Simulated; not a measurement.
# SrMg: further runs on a relaxed guess, part 3 of 3

This session takes a relaxed cell of SrMg and sets out to compute bands, density of states and charges, tighten the relaxation and compute its phonons.

DFT PBE, scalar-relativistic, plane waves, PAW.

## 5. Force constants and dispersion

input.yaml reads:

```yaml
crystal:
  lattice:
    - [0.0, 4.1080262757, 4.1080262757]
    - [4.1080262757, 0.0, 4.1080262757]
    - [4.1080262757, 4.1080262757, 0.0]
  atoms:
    - { symbol: Sr, position: [0.5, 0.5, 0.5] }
    - { symbol: Sr, position: [0.75, 0.75, 0.75] }
    - { symbol: Mg, position: [0.0, 0.0, 0.0] }
    - { symbol: Mg, position: [0.25, 0.25, 0.25] }
basis:
  ecutwfc: 420
kpoints:
  mp_grid: { grid: [10, 10, 10] }
hamiltonian:
  xc: pbe
scf:
  occupations: { method: fermi_dirac, width: 0.15 }
output:
  eigenvalues: true
phonons:
  method: dfpt
  eigenvectors: true
  qmesh: [2, 2, 2]
  temperatures: { t_max: 1000, t_step: 100 }
  qpath:
    path:
      - [[0.0, 0.0, 0.0], [0.5, 0.0, 0.5], [0.625, 0.25, 0.625]]
      - [[0.375, 0.375, 0.75], [0.0, 0.0, 0.0], [0.5, 0.5, 0.5], [0.5, 0.25, 0.75], [0.5, 0.0, 0.5]]
    npoints: 8
```

On the command line:

```bash
$ dft run input.yaml --threads 1 --pin off --max-ram 2048MiB --backend cpu --events-out ev --progress --plain --runs-dir out
```

Log:

```text
Warning: phonons: the dynamical matrix that this run interpolates holds no multipole term above the dipole-dipole one, and a site of this crystal is no centre of inversion, so its interpolated transverse optical and acoustic branches and sound speeds can stay off near Gamma, and the density of states and the thermodynamics with them. What a run solves at a wave vector of phonons.qpoints, Gamma apart, where the deck admits one, is free of this, and under fd what a larger phonons.supercell samples
Warning: RAYON_NUM_THREADS=1 ignored (pool sized by the plan → 1); use --threads N
band count auto-derived: 25 (N_el = 40.0; filled up to band 20; 24 by the electrons, moments and atoms)
Engine: dft, aarch64-unknown-linux-gnu
Pseudopotentials: kind: paw
Pseudopotential: Sr, paw, valence charge 10, recommended cutoff 420 eV (normal), Sr.paw
Pseudopotential: Mg, paw, valence charge 10, recommended cutoff 420 eV (normal), Mg.paw
Functional definition: PBE
  parameter kappa = 0.804
  parameter beta = 0.06672455060314922
  exchange = pbe_x(kappa = kappa, mu = beta*pi^2/3)
  correlation = pbe_c(beta = beta)
Crystal: 4 atoms, lattice volume = 138.653 Å³
Basis set: ecut = 420 eV, 2733 PW (Γ), exchange–correlation on 80×80×80 points (8 copies of the dense FFT grid, shifted against one another)
Bands: 25, of which v1, the nominal top of the filled ones, is band 20 counted from 1 (19 counted from 0)
Symmetry: 48 space group operations
k-points: 47 of 1000
Non-local potential: Sr, projectors of the file, l = 0: 3, l = 1: 2, l = 2: 2
Non-local potential: Mg, projectors of the file, l = 0: 3, l = 1: 2, l = 2: 1
PAW form: soft (Blöchl's): semilocal exchange-correlation on the pseudo side does not see the compensation charge
PAW one-centre angular grid: Sr, 110 points (default); XC on 64 Gauss nodes
PAW one-centre angular grid: Mg, 110 points (default); XC on 64 Gauss nodes
Initial density: superposition of atomic densities (neutral atoms: chi_scale 0, normalization atom), corrected by the library's trained network
Initial wavefunctions: pseudopotential atomic-orbital guess
Functional: x = pbe(κ = 0.804, μ = 0.2195149727645171), c = pbe(β = 0.06672455060314922)
SCF iter   1: F=—  HF=-10935.988043 eV  |F-HF|=—  |Δ(HF+E_count)|=         —  Δρ=1.13e-3  dr2=4.79e-3  ethr=1.77e-3  ⟨swp⟩=9.3  Hψ=14385  notcnv=0
automatic band count: the SCF goes on with 30 bands, as 25 were too few: the levels above may hold too much charge
preconditioner: auto → Kerker (q_TF=auto, 2.218 Å⁻¹)  [metal: Δε(μ)=0.018 eV  Ē_g=4.327 eV  σ=0.150 eV  W_gap=0.03  n_scr=26 (ndim 8)  ℏωp=8.9 eV  f_vac=0.000  D(μ)=2.19/eV (n_scr^D=14)]
SCF iter   2: F=—  HF=-10935.988511 eV  |F-HF|=—  |Δ(HF+E_count)|=   4.68e-4  Δρ=5.92e-4  dr2=1.53e-3  ethr=1.20e-5  ⟨swp⟩=2.1  Hψ=2530  notcnv=0
SCF iter   3: F=—  HF=-10935.988313 eV  |F-HF|=—  |Δ(HF+E_count)|=   1.99e-4  Δρ=2.76e-4  dr2=2.71e-4  ethr=3.83e-6  ⟨swp⟩=2.0  Hψ=1580  notcnv=0
SCF iter   4: F=—  HF=-10935.988224 eV  |F-HF|=—  |Δ(HF+E_count)|=   8.85e-5  Δρ=1.28e-4  dr2=2.44e-5  ethr=6.78e-7  ⟨swp⟩=2.1  Hψ=1695  notcnv=0
SCF iter   5: F=—  HF=-10935.988218 eV  |F-HF|=—  |Δ(HF+E_count)|=   6.16e-6  Δρ=4.45e-5  dr2=2.25e-6  ethr=6.11e-8  ⟨swp⟩=2.1  Hψ=1717  notcnv=0
SCF iter   6: F=—  HF=-10935.988216 eV  |F-HF|=—  |Δ(HF+E_count)|=   1.80e-6  Δρ=8.00e-6  dr2=1.24e-7  ethr=5.63e-9  ⟨swp⟩=2.9  Hψ=2545  notcnv=0
SCF iter   7: F=—  HF=-10935.988216 eV  |F-HF|=—  |Δ(HF+E_count)|=   1.04e-8  Δρ=3.50e-6  dr2=9.36e-9  ethr=3.09e-10  ⟨swp⟩=2.4  Hψ=2071  notcnv=0
SCF iter   8: F=—  HF=-10935.988216 eV  |F-HF|=—  |Δ(HF+E_count)|=   2.38e-9  Δρ=5.84e-7  dr2=4.93e-10  ethr=2.34e-11  ⟨swp⟩=2.2  Hψ=2021  notcnv=0
SCF iter   9: F=—  HF=-10935.988216 eV  |F-HF|=—  |Δ(HF+E_count)|=  3.82e-11  Δρ=1.72e-7  dr2=5.27e-11  ethr=1.23e-12  ⟨swp⟩=2.7  Hψ=2207  notcnv=0
SCF iter  10: F=-10935.988216 eV  HF=-10935.988216 eV  |F-HF|=1.82e-12  |Δ(HF+E_count)|=  1.27e-11  Δρ=2.40e-8  dr2=8.78e-13  ethr=1.00e-12  ⟨swp⟩=7.6  Hψ=6727  notcnv=0
SCF 1 converged in 10 iterations: F = -10935.988216 eV  dr2 = 8.78e-13
Initial density: read from a saved state, or passed on in memory by an earlier SCF of this step, an earlier step, the calling program or the single point that the run made first
iter 1 solved again at ethr=2.43e-7 eV; its pass at ethr=3.10e-3 eV (dr2=9.71e-5 eV) is discarded
SCF iter   1: F=—  HF=-10935.988211 eV  |F-HF|=—  |Δ(HF+E_count)|=         —  Δρ=5.84e-7  dr2=3.49e-10  ethr=2.43e-7  ⟨swp⟩=4.5  Hψ=10568  notcnv=0
eigensolver tolerance schedule: the retry pair's looser diagonalisation over-reported the residual by 278480.03 of it (diagonalisation noise at an unbounded share of the residual, at the tolerance the schedule requests for it); recorded, not acted on — ethr = c·dr2/N_el stays at c = 1.0e-1
preconditioner: auto → Kerker (q_TF=auto, 2.218 Å⁻¹)  [metal: Δε(μ)=0.022 eV  Ē_g=3.076 eV  σ=0.150 eV  W_gap=0.04  n_scr=26 (ndim 8)  ℏωp=8.9 eV  f_vac=0.000  D(μ)=2.22/eV (n_scr^D=14)]
SCF iter   2: F=—  HF=-10935.988216 eV  |F-HF|=—  |Δ(HF+E_count)|=   4.52e-6  Δρ=2.43e-7  dr2=3.74e-11  ethr=1.00e-12  ⟨swp⟩=4.8  Hψ=4394  notcnv=0
SCF iter   3: F=—  HF=-10935.988216 eV  |F-HF|=—  |Δ(HF+E_count)|=  1.82e-11  Δρ=1.67e-7  dr2=1.96e-11  ethr=1.00e-12  ⟨swp⟩=3.5  Hψ=2827  notcnv=0
SCF iter   4: F=-10935.988216 eV  HF=-10935.988216 eV  |F-HF|=3.64e-12  |Δ(HF+E_count)|=  1.09e-11  Δρ=6.10e-8  dr2=3.47e-12  ethr=1.00e-12  ⟨swp⟩=1.8  Hψ=2613  notcnv=0
SCF 2 converged in 4 iterations: F = -10935.988216 eV  dr2 = 3.47e-12
phonons: the bands overlap, so this run is a metal and interpolates without the dipole-dipole term. If the crystal is really an insulator or semiconductor, its LO-TO splitting is missing
NSCF: frozen V_eff on 47 k-points
WARN: eigensolver did not converge (k=11): 1 band(s) unlocked after 2 eigensolves, warm-restarted (20 sweeps on the last) at ethr=1.37e-12 eV (storage-precision floor; scheduled 1.00e-12 eV) (lowest unlocked band 29, counted from 0; max residual 9.67e-6 eV among the unlocked bands, 9.67e-6 eV over every band; other slots of this pass that fall short are told together in one closing line; warning suppressed until the next SCF loop or pass starts)
WARN: eigensolver did not converge in 3 slots of this pass, the one above among them; of largest residual over every band (k=19): 1 band(s) unlocked (lowest unlocked band 29, counted from 0; max residual 5.81e-5 eV among the unlocked bands, 5.81e-5 eV over every band); of lowest unlocked band (k=11): band 29
NSCF: frozen V_eff on 102 k-points
DFPT response loops at q = (0, 0, 0) (fractional): preconditioner auto → Kerker (q_TF=auto, 2.218 Å⁻¹) (partly filled bands, converged f_vac=0.000); β = 1.00, the filter's whole step (`scf.mixing.beta` (0.50) is not read by the response loops under this deck's `scf.mixing.preconditioner`; to damp them name `kerker` or `kerker_dos`, under which they read `scf.mixing.beta`, and type it under 1.00, their step now; both keys bind the ground state too); Broyden in place of MSR1
NSCF: frozen V_eff on 564 k-points
DFPT response loops at q = (0, 0, -0.5) (fractional): mixed as the last ones told, above
phonons.qmesh, q = [0.0000, 0.0000, -0.5000]: its response loops start from zero, take more passes and end by a threshold: the memory limit or budget leaves too little room for the subspace of the ground state's own states beside the solves, or none could be made (phonons.method)
NSCF: frozen V_eff on 342 k-points
Step cancelled. What follows is not a result of the run: it is the report of the last solve that finished, which converged after 10 SCF iterations.
Free energy (F): -10935.988216 eV
Harris-Foulkes:  -10935.988216 eV  (|F-HF|=1.82e-12)
Internal energy: -10935.811393 eV  (E = F + TS)
E sigma→0 (E₀):  -10935.899805 eV
Entropy (-TS):   -0.176823 eV (-44.206 meV/atom)
Fermi energy:    5.938635 eV
--- Per-component energies (eV) ---
  E_band       = -957.589541
  E_kinetic    = 635.996027
  E_local      = -4825.035581  (includes V_loc(G=0)·N_el)
  E_nonlocal   = 596.069705
  E_hartree    = 1583.966270
  E_xc         = -400.587737
  E_vxc        = -393.624521  (∫ρ·V_xc dr)
  E_paw        = -5974.937875  (= ΣΔE_a)
  E_vpaw       = -138.927737  (= ΣTr[D̂ρ^β])
  E_aug_tail   = -0.000007  (compensation charges beyond the density's cutoff)
  E_ewald      = -2551.282196
  E_smearing   = -0.176823  (= −TS)
  E_closure    = 0.000000  (closes the sum)
  Σ components = -10935.988216   (vs F -10935.988216, Δ=0.00e0)
--- Band table (eV; the first three rows and the last of 47) ---
  k-point 0: bands = ["-70.0419", "-70.0416", "-36.7965", "-36.7965", "-36.7965", "-36.7941", "-36.7941", "-36.7941", "-30.3360", "-30.2422", "-12.4712", "-12.4712", "-12.4712", "-12.1907", "-12.1907", "-12.1907", "1.0002", "6.2537", "6.2537", "6.2537", "6.5791", "6.5791", "6.7276", "6.7276", "6.7276", "7.8576", "9.5260", "10.0408", "10.0408", "10.0408"]
  k-point 1: bands = ["-70.0419", "-70.0416", "-36.7965", "-36.7965", "-36.7965", "-36.7941", "-36.7941", "-36.7941", "-30.3343", "-30.2439", "-12.4748", "-12.4748", "-12.4714", "-12.1916", "-12.1871", "-12.1871", "1.0801", "5.8441", "6.0433", "6.0433", "6.6457", "6.7398", "6.7398", "6.8604", "6.8604", "8.1709", "9.7397", "10.0751", "10.0751", "10.1110"]
  k-point 2: bands = ["-70.0419", "-70.0416", "-36.7966", "-36.7966", "-36.7964", "-36.7942", "-36.7940", "-36.7940", "-30.3295", "-30.2488", "-12.4838", "-12.4838", "-12.4724", "-12.1935", "-12.1780", "-12.1780", "1.3141", "5.0836", "5.7856", "5.7856", "6.4847", "6.8708", "6.8708", "7.2073", "7.2073", "8.6427", "9.7366", "10.2004", "10.2004", "10.5228"]
  k-point 46: bands = ["-70.0418", "-70.0418", "-36.7969", "-36.7969", "-36.7953", "-36.7953", "-36.7937", "-36.7937", "-30.2892", "-30.2892", "-12.5415", "-12.5415", "-12.3354", "-12.3354", "-12.1228", "-12.1228", "3.2422", "3.2422", "4.6706", "4.6706", "6.6478", "6.6478", "7.7711", "7.7711", "8.2661", "8.2661", "9.5889", "9.5889", "9.9340", "9.9340"]
End of that report.
Error: SIGTERM received: cancelled by the caller ahead of an NSCF pass
```

Wall time 9.8 min (1 thread of Arm Neoverse V2, shared host).

The run hit its time limit, so its numbers aren't used.

## 6. Linear response at Γ

input.yaml, as its differences from that of step 5:

```diff
@@ -23,8 +23 @@
   eigenvectors: true
-  qmesh: [2, 2, 2]
-  temperatures: { t_max: 1000, t_step: 100 }
-  qpath:
-    path:
-      - [[0.0, 0.0, 0.0], [0.5, 0.0, 0.5], [0.625, 0.25, 0.625]]
-      - [[0.375, 0.375, 0.75], [0.0, 0.0, 0.0], [0.5, 0.5, 0.5], [0.5, 0.25, 0.75], [0.5, 0.0, 0.5]]
-    npoints: 8
```

On the command line:

```bash
$ dft run input.yaml --threads 1 --pin off --max-ram 2048MiB --backend cpu --events-out ev --progress --plain --runs-dir out
```

Log, shortened:

```text
Warning: RAYON_NUM_THREADS=1 ignored (pool sized by the plan → 1); use --threads N
band count auto-derived: 25 (N_el = 40.0; filled up to band 20; 24 by the electrons, moments and atoms)
zone centre: on kpoints.mp_grid the ground state, and the responses unless they are solved on pairs of k-points, stand on 102 of the mesh's 1000 k-points, reduced under 8 symmetry operations, with k and −k counted as one. Each operation leaves every solved displacement unchanged or reverses it
[...]
  k mesh reduced under 8 symmetry operations, with k and −k counted as one. Each operation leaves every solved displacement unchanged or reverses it
  ASR residual: 3.779e-4 → 0.000e0 eV/Å²; symmetrization residual: 2.281e-6 eV/Å²
  ASR residual per site (eV/Å²): 3.78e-4 3.78e-4 6.82e-6 6.82e-6
  Γ frequencies (cm⁻¹): 0.00 0.00 0.00 103.47 103.47 103.47 128.30 128.30 128.30 161.54 161.54 161.54
  non-analytic LO–TO correction: not included (Born effective charges unavailable; polar crystals: no LO–TO splitting at Γ)
```

Wall time 1.9 min (1 thread of Arm Neoverse V2, shared host); peak memory 1.3 GiB.

Optical levels at the zone centre, without the three acoustic modes (i: imaginary):

| cm⁻¹ | meV | modes |
| --- | --- | --- |
| 103 | 12.8 | 3 |
| 128 | 15.9 | 3 |
| 162 | 20.0 | 3 |

Displacements in the lowest optical mode (103 cm⁻¹), eigenvector over the root of the mass, scaled so that the longest move is 1. It is one member of a degenerate level, so its direction within the level is arbitrary.

| atom | x | y | z |
| --- | --- | --- | --- |
| Sr1 | -0.07 | 0.10 | 0.99 |
| Sr2 | 0.07 | -0.10 | -0.99 |
| Mg3 | 0.07 | -0.10 | -0.98 |
| Mg4 | -0.07 | 0.10 | 0.98 |

Displacements in the highest mode (162 cm⁻¹), eigenvector over the root of the mass, scaled so that the longest move is 1. It is one member of a degenerate level, so its direction within the level is arbitrary.

| atom | x | y | z |
| --- | --- | --- | --- |
| Sr1 | 0.00 | -0.07 | -0.27 |
| Sr2 | 0.00 | 0.07 | 0.27 |
| Mg3 | -0.01 | -0.24 | -0.97 |
| Mg4 | 0.01 | 0.24 | 0.97 |

## 7. Outcome

The summary covers parts 1 to 3.

| quantity | value |
| --- | --- |
| gap | none (metal) |
| states at the Fermi level | 1.50 per eV per cell |
| Bader charges | Sr +0.87, Mg -0.87 e |
| optical modes at Γ | 103 to 162 cm⁻¹ |

What this shows: It comes out metallic. Bader charges reach 0.9 e, so charge transfer in this metal is moderate. All optical modes at Γ are real, so no distortion that keeps the cell lowers the energy to second order; that says nothing of other wave vectors. In a metal such response values depend on mesh and smearing, which were not converged here.
